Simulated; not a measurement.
# Hf2TiB2: what a guessed cell relaxes into, part 3 of 3

Where does this trial cell of Hf2TiB2 go when cell and atoms are let free?

DFT PBE, scalar-relativistic, plane waves, PAW. Earlier steps stand in the parts before.

## (5) Full relaxation

The end of the coarse run is made exact in the group found at a tolerance of 0.06 Å and reduced to its primitive cell.

input.yaml

```yaml
crystal:
  lattice:
    - [4.9330971197, 0.0, 0.0]
    - [-2.4665485599, 4.272187425, 0.0]
    - [0.0, 0.0, 4.7024022018]
  atoms:
    - { symbol: Hf, position: [0.3333333333, 0.6666666667, 0.5] }
    - { symbol: Hf, position: [0.6666666667, 0.3333333333, 0.5] }
    - { symbol: Ti, position: [0.0, 0.0, 0.5] }
    - { symbol: B, position: [0.3333333333, 0.6666666667, 0.0] }
    - { symbol: B, position: [0.6666666667, 0.3333333333, 0.0] }
basis:
  ecutwfc: 420
kpoints:
  mp_grid: { grid: [12, 12, 8] }
hamiltonian:
  xc: pbe
scf:
  occupations: { method: gaussian, width: 0.1 }
output:
  forces: true
  stress: true
  eigenvalues: true
relax:
  adjacent_minimum: "off"
  f_tol: 0.01
  max_steps: 80
  cell: { stress_tol: 0.05 }
```

The run is started by

```
> dft run input.yaml --threads 1 --pin off --max-ram 2560MiB --backend cpu --events-out ev --progress --plain --runs-dir out
```

Standard output:

```text
Warning: RAYON_NUM_THREADS=1 ignored (pool sized by the plan → 1); use --threads N
Engine: dft, x86_64-unknown-linux-gnu
Pseudopotentials: kind: paw
Pseudopotential: Hf, paw, valence charge 26, recommended cutoff 420 eV (normal), Hf.paw
Pseudopotential: Ti, paw, valence charge 12, recommended cutoff 420 eV (normal), Ti.paw
Pseudopotential: B, paw, valence charge 3, recommended cutoff 420 eV (normal), B.paw
Functional definition: PBE
  parameter kappa = 0.804
  parameter beta = 0.06672455060314922
  exchange = pbe_x(kappa = kappa, mu = beta*pi^2/3)
  correlation = pbe_c(beta = beta)
Crystal: 5 atoms, lattice volume = 99.104 Å³
Basis set: ecut = 420 eV, 1953 PW (Γ), exchange–correlation on 72×72×64 points (8 copies of the dense FFT grid, shifted against one another)
Bands: 42, of which v1, the nominal top of the filled ones, is band 35 counted from 1 (34 counted from 0)
Symmetry: 24 space group operations
Space group: P6/mmm (ITA 191), of the structure as read, at distance tolerance 4.6e-5 Å
k-points: 95 of 1152
Non-local potential: Hf, projectors of the file, l = 0: 3, l = 1: 2, l = 2: 2, l = 3: 3
Non-local potential: Ti, projectors of the file, l = 0: 3, l = 1: 2, l = 2: 3, l = 3: 1
Non-local potential: B, projectors of the file, l = 0: 2, l = 1: 2, l = 2: 1
PAW form: soft (Blöchl's): semilocal exchange-correlation on the pseudo side does not see the compensation charge
PAW one-centre angular grid: Hf, 590 points (default); XC on 64 Gauss nodes
PAW one-centre angular grid: Ti, 590 points (default); XC on 64 Gauss nodes
PAW one-centre angular grid: B, 110 points (default); XC on 64 Gauss nodes
Initial density: superposition of atomic densities (neutral atoms: chi_scale 0, normalization atom), corrected by the library's trained network
Initial wavefunctions: pseudopotential atomic-orbital guess
Functional: x = pbe(κ = 0.804, μ = 0.2195149727645171), c = pbe(β = 0.06672455060314922)
SCF iter   1: F=—  HF=-34246.553858 eV  |F-HF|=—  |Δ(HF+E_count)|=         —  Δρ=1.17e-2  dr2=2.94e-1  ethr=1.77e-3  ⟨swp⟩=4.9  Hψ=12947  notcnv=0
preconditioner: auto → LDOS  [metal: Δε(μ)=0.011 eV  Ē_g=9.001 eV  σ=0.100 eV  W_gap=0.06  n_scr=26 (ndim 8)  ℏωp=25.3 eV  f_vac=0.054  D(μ)=4.85/eV (n_scr^D=46)  β→1.0]
SCF iter   2: F=—  HF=-34246.528561 eV  |F-HF|=—  |Δ(HF+E_count)|=   2.53e-2  Δρ=4.40e-3  dr2=2.46e-2  ethr=4.19e-4  ⟨swp⟩=2.0  Hψ=5436  notcnv=0  defer=92
SCF iter   3: F=—  HF=-34246.526826 eV  |F-HF|=—  |Δ(HF+E_count)|=   1.74e-3  Δρ=1.23e-3  dr2=2.22e-3  ethr=3.52e-5  ⟨swp⟩=2.0  Hψ=7430  notcnv=0  defer=92
SCF iter   4: F=—  HF=-34246.526651 eV  |F-HF|=—  |Δ(HF+E_count)|=   1.75e-4  Δρ=3.67e-4  dr2=1.04e-4  ethr=3.18e-6  ⟨swp⟩=2.0  Hψ=6946  notcnv=0  defer=92
SCF iter   5: F=—  HF=-34246.526543 eV  |F-HF|=—  |Δ(HF+E_count)|=   1.08e-4  Δρ=1.78e-4  dr2=5.99e-5  ethr=1.49e-7  ⟨swp⟩=2.0  Hψ=7237  notcnv=0  defer=92
SCF iter   6: F=—  HF=-34246.526579 eV  |F-HF|=—  |Δ(HF+E_count)|=   3.56e-5  Δρ=5.23e-5  dr2=3.99e-6  ethr=8.55e-8  ⟨swp⟩=2.0  Hψ=4611  notcnv=0  defer=59
SCF iter   7: F=—  HF=-34246.526579 eV  |F-HF|=—  |Δ(HF+E_count)|=   4.32e-7  Δρ=1.59e-5  dr2=2.98e-7  ethr=5.70e-9  ⟨swp⟩=2.2  Hψ=5538  notcnv=0  defer=59
SCF iter   8: F=-34246.526579 eV  HF=-34246.526579 eV  |F-HF|=1.74e-8  |Δ(HF+E_count)|=   1.53e-7  Δρ=4.65e-6  dr2=3.17e-8  ethr=1.43e-10  ⟨swp⟩=8.4  Hψ=16259  notcnv=0
SCF 1 converged in 8 iterations: F = -34246.526579 eV  dr2 = 3.17e-8
relax step   1: F+E_penalty+E_count = -34246.52657908 eV  Δ(F+E_penalty+E_count) = +0.000e0 eV  max|allowed force component| = 5.209e-16 eV/Å  Δτ_max = 0.0000 Å  P = +0.643 GPa  Ω = 99.104 Å³  (8 SCF iters, dr2 threshold 1.00e-7 eV, accepted)
Crystal: 5 atoms, lattice volume = 100.837 Å³
Basis set: ecut = 420 eV, 1965 PW (Γ), exchange–correlation on 72×72×64 points (8 copies of the dense FFT grid, shifted against one another)
Initial density: handed on by an earlier stage of this run
Initial wavefunctions: those handed on with the density
iter 1 solved again at ethr=2.29e-5 eV; its pass at ethr=3.10e-3 eV (dr2=1.60e-2 eV) is discarded
SCF iter   1: F=—  HF=-34246.530619 eV  |F-HF|=—  |Δ(HF+E_count)|=         —  Δρ=2.30e-3  dr2=1.66e-2  ethr=2.29e-5  ⟨swp⟩=1.9  Hψ=16186  notcnv=0
preconditioner: auto → LDOS  [metal: Δε(μ)=0.002 eV  Ē_g=8.974 eV  σ=0.100 eV  W_gap=0.01  n_scr=26 (ndim 8)  ℏωp=25.1 eV  f_vac=0.054  D(μ)=5.18/eV (n_scr^D=58)  β→1.0]
SCF iter   2: F=—  HF=-34246.527604 eV  |F-HF|=—  |Δ(HF+E_count)|=   3.02e-3  Δρ=9.40e-4  dr2=9.14e-4  ethr=2.29e-5  ⟨swp⟩=2.0  Hψ=4850  notcnv=0
SCF iter   3: F=—  HF=-34246.527622 eV  |F-HF|=—  |Δ(HF+E_count)|=   1.89e-5  Δρ=5.43e-4  dr2=3.34e-4  ethr=1.31e-6  ⟨swp⟩=2.0  Hψ=7231  notcnv=0
SCF iter   4: F=—  HF=-34246.527578 eV  |F-HF|=—  |Δ(HF+E_count)|=   4.41e-5  Δρ=2.19e-4  dr2=8.15e-5  ethr=4.77e-7  ⟨swp⟩=2.1  Hψ=6960  notcnv=0
SCF iter   5: F=—  HF=-34246.527569 eV  |F-HF|=—  |Δ(HF+E_count)|=   9.82e-6  Δρ=4.25e-5  dr2=2.66e-6  ethr=1.16e-7  ⟨swp⟩=2.0  Hψ=6182  notcnv=0
SCF iter   6: F=-34246.527569 eV  HF=-34246.527569 eV  |F-HF|=3.82e-8  |Δ(HF+E_count)|=   1.82e-7  Δρ=1.40e-5  dr2=2.59e-7  ethr=7.14e-10  ⟨swp⟩=5.4  Hψ=16947  notcnv=0
SCF 2 converged in 6 iterations: F = -34246.527569 eV  dr2 = 2.59e-7
relax step   2: F+E_penalty+E_count = -34246.52756875 eV  Δ(F+E_penalty+E_count) = -9.897e-4 eV  max|allowed force component| = 4.594e-16 eV/Å  Δτ_max = 0.0000 Å  P = -0.431 GPa  Ω = 100.837 Å³  energy of the carried Pulay correction = -5.716e-4 eV  (6 SCF iters, dr2 threshold 5.00e-7 eV, accepted)
Crystal: 5 atoms, lattice volume = 100.152 Å³
iter 1 solved again at ethr=3.33e-6 eV; its pass at ethr=3.10e-3 eV (dr2=2.33e-3 eV) is discarded
SCF iter   1: F=—  HF=-34246.529238 eV  |F-HF|=—  |Δ(HF+E_count)|=         —  Δρ=8.75e-4  dr2=2.31e-3  ethr=3.33e-6  ⟨swp⟩=2.1  Hψ=17619  notcnv=0
preconditioner: auto → LDOS  [metal: Δε(μ)=0.000 eV  Ē_g=8.999 eV  σ=0.100 eV  W_gap=0.00  n_scr=26 (ndim 8)  ℏωp=25.2 eV  f_vac=0.051  D(μ)=5.16/eV (n_scr^D=58)  β→1.0]
SCF iter   2: F=—  HF=-34246.528842 eV  |F-HF|=—  |Δ(HF+E_count)|=   3.96e-4  Δρ=3.81e-4  dr2=1.55e-4  ethr=3.30e-6  ⟨swp⟩=2.0  Hψ=4838  notcnv=0
SCF iter   3: F=—  HF=-34246.528870 eV  |F-HF|=—  |Δ(HF+E_count)|=   2.86e-5  Δρ=2.26e-4  dr2=4.96e-5  ethr=2.21e-7  ⟨swp⟩=2.0  Hψ=7382  notcnv=0
SCF iter   4: F=—  HF=-34246.528848 eV  |F-HF|=—  |Δ(HF+E_count)|=   2.27e-5  Δρ=1.23e-4  dr2=2.27e-5  ethr=7.09e-8  ⟨swp⟩=2.0  Hψ=6897  notcnv=0
SCF iter   5: F=—  HF=-34246.528846 eV  |F-HF|=—  |Δ(HF+E_count)|=   1.69e-6  Δρ=1.91e-5  dr2=5.21e-7  ethr=3.24e-8  ⟨swp⟩=2.0  Hψ=4398  notcnv=0
SCF iter   6: F=-34246.528846 eV  HF=-34246.528846 eV  |F-HF|=9.29e-9  |Δ(HF+E_count)|=   6.29e-9  Δρ=4.73e-6  dr2=2.89e-8  ethr=7.14e-10  ⟨swp⟩=4.7  Hψ=14963  notcnv=0
SCF 3 converged in 6 iterations: F = -34246.528846 eV  dr2 = 2.89e-8
relax step   3: F+E_penalty+E_count = -34246.52884601 eV  Δ(F+E_penalty+E_count) = -1.277e-3 eV  max|allowed force component| = 1.869e-16 eV/Å  Δτ_max = 0.0000 Å  P = -0.005 GPa  Ω = 100.152 Å³  energy of the carried Pulay correction = -3.459e-4 eV  (6 SCF iters, dr2 threshold 5.00e-7 eV, accepted)
Initial wavefunctions: pseudopotential atomic-orbital guess (no wavefunctions were taken with the density)
iter 1 solved again at ethr=9.77e-8 eV; its pass at ethr=3.10e-3 eV (dr2=6.84e-5 eV) is discarded
SCF iter   1: F=—  HF=-34246.529156 eV  |F-HF|=—  |Δ(HF+E_count)|=         —  Δρ=3.72e-5  dr2=8.14e-8  ethr=9.77e-8  ⟨swp⟩=3.2  Hψ=23706  notcnv=0
preconditioner: auto → LDOS  [metal: Δε(μ)=0.007 eV  Ē_g=8.992 eV  σ=0.100 eV  W_gap=0.04  n_scr=26 (ndim 8)  ℏωp=25.2 eV  f_vac=0.052  D(μ)=5.17/eV (n_scr^D=58)  β→1.0]
SCF iter   2: F=—  HF=-34246.529202 eV  |F-HF|=—  |Δ(HF+E_count)|=   4.62e-5  Δρ=1.19e-5  dr2=1.57e-7  ethr=1.16e-10  ⟨swp⟩=3.1  Hψ=9245  notcnv=0
SCF iter   3: F=—  HF=-34246.529202 eV  |F-HF|=—  |Δ(HF+E_count)|=   1.82e-7  Δρ=2.99e-6  dr2=9.70e-9  ethr=1.16e-10  ⟨swp⟩=2.1  Hψ=7362  notcnv=0
SCF iter   4: F=—  HF=-34246.529202 eV  |F-HF|=—  |Δ(HF+E_count)|=   3.10e-9  Δρ=1.14e-6  dr2=1.90e-9  ethr=1.39e-11  ⟨swp⟩=2.0  Hψ=7337  notcnv=0
SCF iter   5: F=—  HF=-34246.529202 eV  |F-HF|=—  |Δ(HF+E_count)|=  1.31e-10  Δρ=4.16e-7  dr2=1.99e-10  ethr=2.71e-12  ⟨swp⟩=2.0  Hψ=4534  notcnv=0
SCF iter   6: F=-34246.529202 eV  HF=-34246.529202 eV  |F-HF|=0.00e0  |Δ(HF+E_count)|=  1.89e-10  Δρ=6.55e-8  dr2=6.03e-12  ethr=1.00e-12  ⟨swp⟩=4.1  Hψ=14412  notcnv=0
SCF 4 converged in 6 iterations: F = -34246.529202 eV  dr2 = 6.03e-12
relax step   4: F+E_penalty+E_count = -34246.52920227 eV  Δ(F+E_penalty+E_count) = -3.563e-4 eV  max|allowed force component| = 2.202e-16 eV/Å  Δτ_max = 0.0000 Å  P = -0.003 GPa  Ω = 100.152 Å³  stress off target by 4.91e-3 GPa  SCF on the basis re-selected at this cell (its energy is not comparable with the rows above)  (6 SCF iters)
basis re-selected at this cell: Δ(F+E_penalty+E_count) = -3.563e-4 eV, ΔP = +0.002 GPa vs the last step (what re-selecting the basis moved, of the pressure what is left beyond the Pulay correction that the steps carried, after the strain that the cell walked since its last selection, with what the two solves' SCF thresholds leave and, on support functions, any second-order correction that the steps lacked; it is no measure of the basis error at this ecutwfc). This SCF's stress stands 4.91e-3 GPa from its target on what of the cell is left free (relax.cell.stress_tol is 5.00e-2 GPa) and its largest allowed force component is 2.20e-16 eV/Å (relax.f_tol is 1.00e-2 eV/Å): within both
SCF converged after 6 iterations
Free energy (F): -34246.529202 eV
Harris-Foulkes:  -34246.529202 eV  (|F-HF|=0.00e0)
Internal energy: -34246.503365 eV  (E = F + TS)
E sigma→0 (E₀):  -34246.516284 eV
Entropy (-TS):   -0.025837 eV (-5.167 meV/atom)
Fermi energy:    11.479783 eV
--- Per-component energies (eV) ---
  E_band       = -473.484346
  E_kinetic    = 1203.995037
  E_local      = -15579.236788  (includes V_loc(G=0)·N_el)
  E_nonlocal   = -2448.303878
  E_hartree    = 7206.702942
  E_xc         = -756.073048
  E_vxc        = -722.748586  (∫ρ·V_xc dr)
  E_paw        = -15063.764424  (= ΣΔE_a)
  E_vpaw       = 2659.403989  (= ΣTr[D̂ρ^β])
  E_aug_tail   = 0.000113  (compensation charges beyond the density's cutoff)
  E_ewald      = -8809.823319
  E_smearing   = -0.025837  (= −TS)
  E_closure    = -0.000000  (closes the sum)
  Σ components = -34246.529202   (vs F -34246.529202, Δ=0.00e0)
--- Forces (eV/Å), atoms counted from 1 ---
  atom   1  Hf     0.00000000     0.00000000    -0.00000000
  atom   2  Hf    -0.00000000    -0.00000000     0.00000000
  atom   3  Ti    -0.00000000     0.00000000     0.00000000
  atom   4  B      0.00000000     0.00000000    -0.00000000
  atom   5  B     -0.00000000    -0.00000000     0.00000000
  max |Σ_I F_I| component: 2.08e-17 eV/Å
--- Stress (GPa, compression-positive) ---
       -0.004909      -0.000000      -0.000000
       -0.000000      -0.004909      -0.000000
       -0.000000      -0.000000       0.000585
  P = ⅓ Tr σ = -0.0031 GPa (-0.031 kbar)
--- Band table (eV; the first three rows and the last of 95) ---
  k-point 0: bands = ["-49.7533", "-49.6406", "-45.6826", "-22.2241", "-21.8613", "-21.8613", "-18.9015", "-18.9015", "-18.4038", "-18.2165", "-18.1641", "-18.1641", "0.1786", "0.1881", "0.2872", "0.2909", "0.2918", "0.2918", "0.3065", "0.3065", "0.3368", "0.3368", "0.3482", "0.3725", "0.3725", "0.3875", "3.4830", "7.4258", "7.7820", "10.5566", "10.5566", "10.9496", "11.2263", "11.2263", "11.6918", "11.6918", "12.2829", "12.2829", "12.2864", "12.5031", "12.5031", "13.7729"]
  k-point 1: bands = ["-49.7533", "-49.6406", "-45.6826", "-22.2242", "-21.8613", "-21.8613", "-18.9014", "-18.9014", "-18.4044", "-18.2166", "-18.1641", "-18.1641", "0.1786", "0.1881", "0.2872", "0.2909", "0.2918", "0.2918", "0.3065", "0.3065", "0.3373", "0.3373", "0.3476", "0.3727", "0.3727", "0.3871", "3.6177", "7.5654", "7.6793", "10.3994", "10.3994", "10.6073", "11.1817", "11.1817", "11.7008", "11.7008", "11.9745", "11.9745", "12.3580", "12.9180", "12.9180", "13.4483"]
  k-point 2: bands = ["-49.7533", "-49.6406", "-45.6826", "-22.2246", "-21.8613", "-21.8613", "-18.9011", "-18.9011", "-18.4059", "-18.2169", "-18.1639", "-18.1639", "0.1786", "0.1882", "0.2872", "0.2909", "0.2917", "0.2917", "0.3063", "0.3063", "0.3384", "0.3384", "0.3462", "0.3734", "0.3734", "0.3862", "4.0081", "7.3123", "7.9757", "9.9698", "10.0752", "10.0752", "11.0799", "11.0799", "11.7180", "11.7180", "11.8010", "11.8010", "12.2752", "12.5542", "13.1620", "13.1620"]
  k-point 94: bands = ["-49.6969", "-49.6969", "-45.6840", "-22.2239", "-21.8575", "-21.8575", "-18.9918", "-18.5261", "-18.5261", "-18.3142", "-18.3142", "-18.0924", "0.2322", "0.2322", "0.2355", "0.2355", "0.2752", "0.2970", "0.2970", "0.3252", "0.3352", "0.3607", "0.3607", "0.3675", "0.3675", "0.3800", "6.3058", "6.3058", "8.3746", "8.4103", "8.4103", "9.2767", "10.1691", "10.1691", "11.2296", "11.2296", "12.6562", "12.6629", "12.6629", "13.0025", "13.3991", "13.3991"]
--- Relaxed structure (3 steps of the walk, 3 accepted, 1 SCFs on fresh bases) ---
  F+E_penalty+E_count = -34246.52920227 eV   max|allowed force component| = 2.202e-16 eV/Å   (the final SCF, on the basis selected at the relaxed cell)
  cell:  # Å, volume = 100.1518 Å³
    - [4.957866157411866, 2.9012593881356318e-11, 5.043416800869578e-19]
    - [-2.478933078731058, 4.293638040867308, -2.5217084004603605e-19]
    - [4.80756281369046e-19, -1.1742167279404664e-33, 4.704773086981224]
  atoms:
    - { symbol: Hf, position: [0.33333333333333337, 0.6666666666666667, 0.5] }
    - { symbol: Hf, position: [0.6666666666666666, 0.3333333333333333, 0.5] }
    - { symbol: Ti, position: [1.1435209044799213e-34, 1.0669087631846948e-34, 0.5] }
    - { symbol: B, position: [0.33333333333333337, 0.6666666666666667, 3.240657285683739e-33] }
    - { symbol: B, position: [0.6666666666666666, 0.3333333333333333, -3.2138955946962e-33] }
```

Run time: 61 s. Hardware: 1 thread of Intel Xeon Platinum 8488C (Sapphire Rapids), shared host; peak memory 0.65 GiB.

Step by step:

```csv
step,energy from step 1 (eV/cell),largest force component (eV/Å),pressure (GPa),volume (Å³)
1,0.0000,0.0000,0.64,99.10
2,-0.0010,0.0000,-0.43,100.84
3,-0.0023,0.0000,-0.01,100.15
4,-0.0026,0.0000,0.00,100.15
```

Step 1 is the start. Step 4 repeats the geometry before it on a plane-wave basis chosen anew for that cell, so its energy need not be comparable with the rows above.

|  | before | after | change |
| --- | --- | --- | --- |
| a (Å) | 4.933 | 4.958 | +0.5 % |
| b (Å) | 4.933 | 4.958 | +0.5 % |
| c (Å) | 4.702 | 4.705 | +0.1 % |
| volume (Å³/atom) | 19.82 | 20.03 | +1.1 % |
| shortest distance (Å) | 2.351 | 2.352 | +0.1 % |
| space group (0.01 Å) | P6/mmm | P6/mmm | same |

The run keeps the 24 symmetry operations of the start, so it could not have lowered the symmetry.

## (6) Results

What follows sums up all 3 parts. Changes of volume or cell count from the first structure of part 1.

| quantity | value |
| --- | --- |
| symmetry at the end (tolerance 0.05 Å) | space group P6/mmm (No. 191) |
| conventional cell | a = 4.958 Å, b = 4.958 Å, c = 4.705 Å, α = 90.00°, β = 90.00°, γ = 120.00° |
| volume | 20.03 Å³/atom |
| energy over the elements | +1.54 eV/atom |
| gap on the mesh | none (metal) |

What this shows: The space group P6/mmm (No. 191) is kept, and the volume per atom grows by 45.0 % from the first guess. The formation energy is positive, so the separate elements lie lower. No finished test with a distortion of lower symmetry is shown, so the end may be a saddle point. The runs treat Hf without spin-orbit coupling. Other magnetic orders were not searched.
